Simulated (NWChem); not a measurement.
|  | SMILES | formula | geometry optimised at |
|---|---|---|---|
| A | O([Si@@H](O)F)C=O | CH3FO3Si | PBE0/def2-SVP |
| B | Nc1ccccc1 | C6H7N | PBE0/def2-SVP |
| C | N[Si]N | SiN2H4, singlet | PBE-D3(BJ)/def2-SVP |
| D | FC(F)(F)C(C(F)(F)F)F | C3HF7 | PBE0/def2-SVP |

### Question
Rank by solvation free energy in water, lowest first, as NWChem gives it at M05-2X/6-31G* with SMD on gas-phase geometries. Flexible species stand in one conformer each, which need not be the lowest.

### Answer
B (-6.3 kcal/mol), C (-5.0 kcal/mol), A (-3.8 kcal/mol), D (2.0 kcal/mol)
